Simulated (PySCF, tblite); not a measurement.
# Si4H9O5+, a cluster model of a defect (silica 4-ring): infrared bands, NMR shifts and electronic excitations

Aim: the infrared bands, NMR shifts and electronic excitations of `[OH2+][SiH]1O[SiH2]O[SiH2]O[SiH2]O1`. It is drawn as: protonated.

Programs: tblite 0.8.0 and PySCF 2.14.0. All values are calculated, for the isolated system unless a continuum is named. Atoms count from 0, parts from 1.

### Step 1. The system as given

18 atoms, charge 1, multiplicity 1; geometry: distance geometry start.

### Step 2. Relaxing the cluster with GFN2-xTB

Job settings and geometry (Å):

```
{"job": {"kind": "relax", "xc": "GFN2-xTB", "basis": "xTB"}, "charge": 1, "multiplicity": 1}
O      0.063105     1.089506     0.419976
Si     1.806317     0.958869     0.647159
O      2.167925    -0.640686     1.339498
Si     0.996503    -1.748609     2.022678
O      0.056522    -2.511328     0.721915
Si     0.506119    -2.490042    -0.977338
O      0.153954    -0.922292    -1.664745
Si    -0.868821     0.332604    -0.892306
O     -2.310786    -0.416359    -0.254925
H      2.239131     1.958596     1.549750
H      2.459376     1.103580    -0.590537
H      0.137884    -1.035133     2.876048
H      1.688850    -2.752475     2.764373
H     -0.240922    -3.490096    -1.682610
H      1.899856    -2.757695    -1.129146
H     -1.216049     1.322523    -1.841419
H     -3.113829     0.151583    -0.234855
H     -2.464774    -1.331869    -0.479197
```

Level: GFN2-xTB geometry optimisation, gas phase.

Command:

```
> OMP_NUM_THREADS=1 python cluster_run.py task.json out
```

The driver reads the jobs from task.json and runs them one after another.

What it wrote:

```text
step      E/eV     max force
  0    -865.07699    5.882
  1    -866.33437    3.516
  2    -866.90022    4.760
  3    -867.26033    1.186
  4    -867.40830    0.782
  5    -867.58757    0.660
  6    -867.62311    0.485
  7    -867.70433    0.685
  8    -867.76762    0.810
  9    -867.81852    0.569
 10    -867.84979    0.402
 11    -867.88189    0.454
 12    -867.90517    0.426
 13    -867.93868    0.469
 14    -867.96846    0.401
 15    -867.99121    0.299
 16    -868.01173    0.365
 17    -868.03399    0.351
 18    -868.05666    0.362
 19    -868.07730    0.308
 20    -868.09286    0.269
 21    -868.10492    0.247
 22    -868.11782    0.277
 23    -868.13376    0.286
 24    -868.15185    0.296
 25    -868.17256    0.299
 26    -868.19562    0.270
 27    -868.21498    0.300
 28    -868.22897    0.295
 29    -868.24061    0.225
 30    -868.25010    0.254
 31    -868.25489    0.250
 32    -868.26219    0.207
 33    -868.26638    0.160
 34    -868.27087    0.110
 35    -868.27424    0.112
 36    -868.27796    0.118
 37    -868.28078    0.120
 38    -868.28422    0.120
 39    -868.28846    0.143
 40    -868.29352    0.178
 41    -868.29824    0.167
 42    -868.30172    0.131
 43    -868.30416    0.097
 44    -868.30632    0.104
 45    -868.30834    0.102
 46    -868.31011    0.114
 47    -868.31167    0.101
 48    -868.31285    0.087
 49    -868.31364    0.064
 50    -868.31424    0.055
 51    -868.31496    0.062
 52    -868.31583    0.069
 53    -868.31675    0.067
 54    -868.31751    0.060
 55    -868.31812    0.053
 56    -868.31874    0.062
 57    -868.31953    0.059
 58    -868.32052    0.063
 59    -868.32157    0.070
 60    -868.32251    0.069
 61    -868.32328    0.086
 62    -868.32401    0.083
 63    -868.32476    0.063
 64    -868.32570    0.073
 65    -868.32650    0.092
 66    -868.32734    0.082
 67    -868.32821    0.096
 68    -868.32940    0.082
 69    -868.33032    0.262
 70    -868.33310    0.119
 71    -868.33518    0.269
 72    -868.33904    0.216
 73    -868.34166    0.166
 74    -868.34545    0.251
 75    -868.34757    0.322
 76    -868.35166    0.106
 77    -868.35406    0.103
 78    -868.35679    0.110
 79    -868.35828    0.126
 80    -868.35945    0.114
 81    -868.36044    0.094
 82    -868.36153    0.082
 83    -868.36280    0.084
 84    -868.36417    0.084
 85    -868.36512    0.051
 86    -868.36558    0.056
 87    -868.36588    0.054
 88    -868.36623    0.051
 89    -868.36671    0.063
 90    -868.36742    0.059
 91    -868.36783    0.048
 92    -868.36811    0.028
 93    -868.36829    0.033
 94    -868.36844    0.032
 95    -868.36858    0.043
 96    -868.36876    0.044
 97    -868.36898    0.038
 98    -868.36921    0.043
 99    -868.36937    0.029
100    -868.36946    0.020
101    -868.36954    0.020
102    -868.36966    0.027
103    -868.36988    0.042
104    -868.37023    0.047
105    -868.37063    0.047
106    -868.37094    0.042
107    -868.37117    0.038
108    -868.37140    0.037
109    -868.37175    0.048
110    -868.37225    0.078
111    -868.37284    0.090
112    -868.37339    0.075
113    -868.37383    0.050
114    -868.37417    0.054
115    -868.37445    0.051
116    -868.37467    0.059
117    -868.37487    0.033
118    -868.37517    0.051
119    -868.37551    0.059
120    -868.37579    0.042
121    -868.37604    0.029
122    -868.37630    0.036
123    -868.37658    0.036
124    -868.37681    0.054
125    -868.37701    0.033
126    -868.37720    0.043
127    -868.37749    0.056
128    -868.37774    0.048
129    -868.37815    0.058
130    -868.37856    0.055
131    -868.37895    0.062
132    -868.37927    0.087
133    -868.37980    0.098
134    -868.38047    0.065
135    -868.38182    0.134
136    -868.38219    0.112
137    -868.38270    0.066
138    -868.38302    0.136
139    -868.38331    0.129
140    -868.38385    0.038
141    -868.38451    0.028
142    -868.38499    0.053
143    -868.38518    0.039
144    -868.38551    0.038
145    -868.38594    0.039
146    -868.38644    0.042
147    -868.38690    0.045
148    -868.38715    0.096
149    -868.38741    0.036
150    -868.38759    0.032
151    -868.38815    0.038
152    -868.38844    0.039
153    -868.38883    0.042
154    -868.38912    0.044
155    -868.38957    0.050
156    -868.39010    0.068
157    -868.39062    0.052
158    -868.39098    0.038
159    -868.39128    0.042
160    -868.39156    0.052
161    -868.39214    0.064
162    -868.39268    0.055
163    -868.39315    0.054
164    -868.39352    0.053
165    -868.39395    0.058
166    -868.39438    0.058
167    -868.39462    0.087
168    -868.39508    0.052
169    -868.39558    0.070
170    -868.39609    0.065
171    -868.39682    0.070
172    -868.39753    0.068
173    -868.39829    0.063
174    -868.39901    0.074
175    -868.39962    0.163
176    -868.39984    0.098
177    -868.40096    0.085
178    -868.40166    0.085
179    -868.40275    0.067
180    -868.40326    0.046
181    -868.40376    0.051
182    -868.40403    0.042
183    -868.40429    0.037
184    -868.40466    0.056
185    -868.40508    0.077
186    -868.40540    0.071
187    -868.40572    0.066
188    -868.40610    0.048
189    -868.40650    0.047
190    -868.40688    0.050
191    -868.40721    0.033
192    -868.40742    0.029
193    -868.40757    0.028
194    -868.40777    0.029
195    -868.40798    0.029
196    -868.40823    0.033
197    -868.40849    0.033
198    -868.40876    0.039
199    -868.40908    0.052
200    -868.40960    0.054
201    -868.40960    0.054
202    -868.41393    0.317
203    -868.41802    0.137
204    -868.42141    0.085
205    -868.42449    0.192
206    -868.42855    0.160
207    -868.43287    0.254
208    -868.43583    0.147
209    -868.43190    0.652
210    -868.43928    0.409
211    -868.44518    0.348
212    -868.41483    0.696
213    -868.43514    0.598
214    -868.44186    0.679
215    -868.42485    0.509
216    -868.44517    0.351
217    -868.43114    0.602
218    -868.43876    0.421
219    -868.44482    0.476
220    -868.44454    0.242
221    -868.44764    0.305
222    -868.43967    0.533
223    -868.45180    0.219
224    -868.45317    0.119
225    -868.45432    0.098
226    -868.45524    0.153
227    -868.45686    0.125
228    -868.45974    0.148
229    -868.46185    0.190
230    -868.46227    0.160
231    -868.46293    0.070
232    -868.46363    0.076
233    -868.46431    0.051
234    -868.46456    0.044
235    -868.46492    0.053
236    -868.46549    0.058
237    -868.46561    0.069
238    -868.46583    0.027
239    -868.46589    0.030
240    -868.46605    0.039
241    -868.46617    0.030
242    -868.46625    0.016
243    -868.46626    0.018
244    -868.46629    0.013
245    -868.46630    0.010
246    -868.46630    0.008
```

Relaxation path:

| step | energy from step 0 (eV) | largest force (eV/Å) |
| --- | --- | --- |
| 0 | 0.0000 | 5.8818 |
| 10 | -2.7728 | 0.4019 |
| 20 | -3.0159 | 0.2692 |
| 30 | -3.1731 | 0.2543 |
| 40 | -3.2165 | 0.1782 |
| 50 | -3.2373 | 0.0550 |
| 60 | -3.2455 | 0.0686 |
| 70 | -3.2561 | 0.1188 |
| 80 | -3.2825 | 0.1134 |
| 90 | -3.2904 | 0.0592 |
| 100 | -3.2925 | 0.0202 |
| 110 | -3.2953 | 0.0779 |
| 120 | -3.2988 | 0.0415 |
| 130 | -3.3016 | 0.0557 |
| 140 | -3.3069 | 0.0381 |
| 150 | -3.3106 | 0.0320 |
| 160 | -3.3146 | 0.0522 |
| 170 | -3.3191 | 0.0648 |
| 180 | -3.3263 | 0.0459 |
| 190 | -3.3299 | 0.0503 |
| 200 | -3.3326 | 0.0539 |
| 210 | -3.3623 | 0.4092 |
| 220 | -3.3675 | 0.2428 |
| 230 | -3.3853 | 0.1602 |
| 240 | -3.3891 | 0.0381 |
| 246 | -3.3893 | 0.0079 |

Distances of close pairs at the start and the end, largest changes first:

| bond | before (Å) | after (Å) | change (Å) |
| --- | --- | --- | --- |
| O6–Si7 | 1.794 | 1.578 | -0.216 |
| O0–Si7 | 1.779 | 1.578 | -0.201 |
| Si1–O2 | 1.780 | 1.602 | -0.178 |
| O4–Si5 | 1.758 | 1.602 | -0.156 |
| Si3–O4 | 1.777 | 1.635 | -0.141 |
| O2–Si3 | 1.751 | 1.635 | -0.116 |
| Si7–O8 | 1.745 | 1.851 | +0.105 |
| O0–Si1 | 1.763 | 1.686 | -0.077 |

### Step 3. Infrared spectrum: GFN2-xTB

Job settings and geometry (Å):

```
{"job": {"kind": "ir", "xc": "GFN2-xTB", "basis": "xTB"}, "charge": 1, "multiplicity": 1}
O     -0.257386     1.624095     0.114307
Si     0.596475     1.607386     1.567521
O      1.409731     0.227888     1.612836
Si     1.814755    -1.337664     1.368387
O      0.707439    -2.001702     0.364603
Si    -0.591039    -2.176808    -0.557314
O     -0.970339    -0.650258    -1.163323
Si    -0.393018     0.816538    -1.234530
O     -1.882487     1.671687    -1.924353
H     -0.472652     1.630630     2.549675
H      1.539887     2.696856     1.421241
H      1.670096    -2.007866     2.645747
H      3.064446    -1.317311     0.630272
H     -1.767791    -2.492966     0.232380
H     -0.223805    -2.930399    -1.738467
H      0.567243     1.094769    -2.265910
H     -2.194242     2.445721    -1.432312
H     -2.617315     1.099404    -2.190760
```

Level: GFN2-xTB harmonic vibrations, gas phase.

What it wrote:

```text
mode    cm-1     km/mol
  1      30.2      1.44
  2      67.5      6.17
  3      79.8      7.91
  4      81.0      3.12
  5      93.2      9.64
  6     102.6      0.15
  7     110.1      8.30
  8     154.0     13.50
  9     167.5     27.79
 10     252.5     45.71
 11     281.4     20.51
 12     284.5     71.29
 13     338.2    107.54
 14     393.6    209.56
 15     471.8    300.36
 16     515.6     34.55
 17     521.9     47.30
 18     551.1     15.94
 19     551.4     20.93
 20     562.8     46.13
 21     576.8    179.90
 22     584.7     14.67
 23     590.1      0.04
 24     595.0      0.25
 25     601.2    272.51
 26     606.6     14.82
 27     667.4    103.56
 28     682.4     72.31
 29     721.9    141.65
 30     743.5    383.87
 31     747.5    463.08
 32     760.4    187.03
 33     767.5    149.52
 34     785.7     79.75
 35    1027.9     56.08
 36    1073.5    486.23
 37    1131.8    544.82
 38    1166.0   1073.18
 39    1380.6    170.69
 40    2344.0      6.05
 41    2346.4     33.24
 42    2347.8    343.69
 43    2365.8    268.31
 44    2378.9    197.40
 45    2382.6    205.93
 46    2513.5    118.37
 47    3422.3    148.15
 48    3431.4     67.88
```

The strongest bands and the atoms that carry them:

| cm⁻¹ | km/mol | atoms |
| --- | --- | --- |
| 744 | 383.9 | H12 36 %, H11 34 % |
| 748 | 463.1 | H13 25 %, H9 25 %, H10 21 %, H14 21 % |
| 1074 | 486.2 | O0 41 %, O6 41 %, Si7 12 % |
| 1132 | 544.8 | O2 39 %, O4 39 % |
| 1166 | 1073.2 | Si7 28 %, O6 23 %, O0 23 %, O2 10 % |
| 2348 | 343.7 | H12 61 %, H9 18 %, H13 14 % |

### Step 4. Nuclear shieldings: PBE0/pcSseg-1

The job, as its differences from that of step 3:

```diff
@@ -1,2 +1,2 @@
-{"job": {"kind": "ir", "xc": "GFN2-xTB", "basis": "xTB"}, "charge": 1, "multiplicity": 1}
+{"job": {"kind": "nmr", "xc": "PBE0", "basis": "pcSseg-1"}, "charge": 1, "multiplicity": 1}
 O     -0.257386     1.624095     0.114307
```

Method: GIAO PBE0/pcSseg-1 NMR shielding, non-relativistic, gas phase.

What it wrote:

```text
coarse grid: 17512 points
cycle   1  E = -1538.2110465691  dE =  1.807e+00  |g| = 1.427e+00  |ddm| = 4.131e+00
cycle   2  E = -1537.7633338045  dE =  4.477e-01  |g| = 2.107e+00  |ddm| = 2.253e+00
cycle   3  E = -1538.5495027062  dE = -7.862e-01  |g| = 1.308e-01  |ddm| = 1.591e+00
cycle   4  E = -1538.5523139688  dE = -2.811e-03  |g| = 6.160e-02  |ddm| = 1.497e-01
cycle   5  E = -1538.5528974720  dE = -5.835e-04  |g| = 1.488e-02  |ddm| = 3.672e-02
cycle   6  E = -1538.5529351775  dE = -3.771e-05  |g| = 1.097e-03  |ddm| = 1.176e-02
cycle   7  E = -1538.5529353640  dE = -1.865e-07  |g| = 4.962e-04  |ddm| = 1.198e-03
final grid: 152096 points
cycle   8  E = -1538.6524148372  dE = -1.730e-05  |g| = 1.273e-02  |ddm| = 1.734e-02
cycle   9  E = -1538.6523843027  dE =  3.053e-05  |g| = 1.845e-02  |ddm| = 1.787e-02
cycle  10  E = -1538.6524404859  dE = -5.618e-05  |g| = 6.251e-04  |ddm| = 1.124e-02
cycle  11  E = -1538.6524405429  dE = -5.693e-08  |g| = 2.605e-04  |ddm| = 5.251e-04
cycle  12  E = -1538.6524405537  dE = -1.085e-08  |g| = 3.883e-05  |ddm| = 1.427e-04
cycle  13  E = -1538.6524405539  dE = -1.951e-10  |g| = 1.542e-05  |ddm| = 3.882e-05
converged SCF energy = -1538.6524405539

GIAO shielding tensors (ppm)
atom      isotropic    diamagn.    paramagn.     s11        s22        s33       span
  0 O      217.479     407.104    -189.624    144.043    231.977    276.418    132.375
  1 Si     385.949     882.204    -496.256    354.343    383.456    420.047     65.705
  2 O      239.005     404.029    -165.024    165.203    221.969    329.843    164.640
  3 Si     391.852     881.753    -489.901    365.006    383.670    426.880     61.874
  4 O      239.055     404.026    -164.970    165.196    221.993    329.976    164.780
  5 Si     385.965     882.202    -496.237    354.327    383.451    420.118     65.791
  6 O      217.480     407.102    -189.622    144.076    231.973    276.391    132.315
  7 Si     405.828     885.091    -479.263    349.124    429.602    438.757     89.634
  8 O      269.882     391.675    -121.793    227.590    273.958    308.098     80.508
  9 H       26.302      30.661      -4.359     22.723     23.992     32.192      9.468
 10 H       26.339      29.033      -2.694     22.497     23.979     32.542     10.045
 11 H       26.368      28.251      -1.883     22.603     23.894     32.607     10.004
 12 H       26.429      29.727      -3.298     23.033     23.953     32.301      9.268
 13 H       26.303      30.654      -4.351     22.722     23.992     32.194      9.472
 14 H       26.340      29.038      -2.698     22.498     23.980     32.543     10.044
 15 H       26.343      31.038      -4.695     22.772     23.463     32.793     10.021
 16 H       26.123      28.210      -2.088     18.038     21.646     38.684     20.646
 17 H       26.121      28.203      -2.083     18.040     21.631     38.691     20.652
```

Wall time 64 s (1 thread of Arm Neoverse V1, shared host); peak memory 1 GiB.

The references, computed at this level on geometries of the same kind, shield at (ppm): ¹H TMS 31.72, ²⁹Si TMS 349.2, ¹⁷O H2O 336.1. Their shielding less the atom's gives the shift. The references are single molecules in the gas phase, so shifts against H2O, NH3, PH3, H3PO4 or CFCl3 are not on the usual liquid scales and can be off by tens of ppm. Atoms listed in one row are averaged.

| atoms | environment | σ (ppm) | δ (ppm) |
| --- | --- | --- | --- |
| H16, H17 | hydrogen on an oxygen bonded to Si | 26.12 | 5.60 |
| H9, H13 | hydrogen on a silicon bonded to 2 O | 26.30 | 5.41 |
| H10, H14 | hydrogen on a silicon bonded to 2 O | 26.34 | 5.38 |
| H15 | hydrogen on a silicon bonded to 3 O | 26.34 | 5.37 |
| H11 | hydrogen on a silicon bonded to 2 O | 26.37 | 5.35 |
| H12 | hydrogen on a silicon bonded to 2 O | 26.43 | 5.29 |
| O0, O6 | oxygen bonded to 2 Si | 217.5 | 118.6 |
| O2, O4 | oxygen bonded to 2 Si | 239.0 | 97.0 |
| O8 | oxygen bonded to Si, 2 H | 269.9 | 66.2 |
| Si1, Si5 | silicon bonded to 2 O, 2 H | 386.0 | -36.8 |
| Si3 | silicon bonded to 2 O, 2 H | 391.9 | -42.7 |
| Si7 | silicon bonded to 3 O, H | 405.8 | -56.7 |

Charges from the same density, by scheme (e):

| atoms | Mulliken | IAO | Hirshfeld | ESP fit |
| --- | --- | --- | --- | --- |
| O0, O6 | -0.75 | -0.88 | -0.30 | -0.59 |
| Si1, Si5 | 1.02 | 1.22 | 0.51 | 0.82 |
| O2, O4 | -0.71 | -0.88 | -0.30 | -0.51 |
| Si3 | 1.00 | 1.22 | 0.50 | 0.78 |
| Si7 | 1.21 | 1.49 | 0.60 | 1.07 |
| O8 | -0.36 | -0.56 | -0.08 | -0.67 |

Mayer bond orders: O0–Si1 0.73, Si1–O2 1.00, O2–Si3 0.88, Si3–O4 0.88, O4–Si5 1.00, Si5–O6 0.73, O6–Si7 1.12, Si7–O8 0.48, Si7–O0 1.12.

Ring of atoms O0, Si1, O2, Si3, O4, Si5, O6, Si7: NICS(0) -0.4, NICS(1) 0.1, NICS(1)zz 4.7 ppm (means of both faces).

Orbitals, density, ELF and potential are computed afterwards from the orbital file.

Frontier orbitals at PBE0/pcSseg-1, with the share of their density that lies nearest to each atom:

| orbital | energy (eV) | lies on |
| --- | --- | --- |
| HOMO | -11.99 | H11, H12 about 21 % each; O2, O4 about 16 % each |
| LUMO | -4.54 | H16, H17 about 32 % each; O8 14 %; Si7 6 % |

ELF in a plane through or near 6 of the atoms.

Ten even steps from '0' (0.00) to '9' (1.00):
```
0000000000000000000000000000
0000000000000000000000000000
0000000000014520000000000000
0000000000389994000000000000
0000000000399994000000000000
0000000011132241111000000000
0000000257733526775000000000
0000000267383185685015500000
0001464238773168872279830000
0004898261420034102847720000
0004898161420034102847720000
0001464148773168872279830000
0000000267383185585015400000
0000000257733526775000000000
0000000011132341111000000000
0000000000399994000000000000
0000000000389994000000000000
0000000000025620000000000000
0000000000000000000000000000
0000000000000000000000000000
```
The map spans 12.5 Å across and 11.9 Å up, centred on the molecule. Atoms in the plane (x, y in Å): O0 (0.9, -1.4), O2 (-1.7, -1.3), Si3 (-2.6, 0.0), O4 (-1.7, 1.3), O6 (0.9, 1.4), O8 (3.2, 0.0).

log10 of the density (e/Å³) in the same plane.

Ten even steps from ' ' (-4.0) to '@' (1.0):
```
                                                        
                      ........                          
                  ..::----==--::..                      
                ..::--++++++++==--..                    
                ::--++**####**++--::..                  
            ..--==++****##%%##**++====::                
        ..::--==**######@@@@######**++--::::..          
      ::::--==++##@@@@%%####%%@@@@%%**====++==--..      
    ..--==++****##%%@@%%****##%%%%##****####**++--      
  ..::==++**##%%@@####**++++**########%%@@@@##++==..    
  ..::==++**##%%@@####**++++**########%%@@@@##++==..    
    ..--==++****##%%@@%%****##%%%%##****####**++--      
      ::::--==++##@@@@%%####%%@@@@%%**==++++==--..      
        ..::--==**######%%@@######**++--::::..          
            ..--==++****##%%##**++====::                
                ::--++**####**++--::..                  
                ..::--++++++++==--..                    
                  ..::----==--::..                      
                      ........                          
                                                        
```
The map spans 12.5 Å across and 11.9 Å up, centred on the molecule. Atoms in the plane (x, y in Å): O0 (0.9, -1.4), O2 (-1.7, -1.3), Si3 (-2.6, 0.0), O4 (-1.7, 1.3), O6 (0.9, 1.4), O8 (3.2, 0.0).

On the surface of density 0.002 e/bohr³ the electrostatic potential runs from 2.74 V near O2 to 7.52 V near H17.

(Continued in part 2 of 2.)
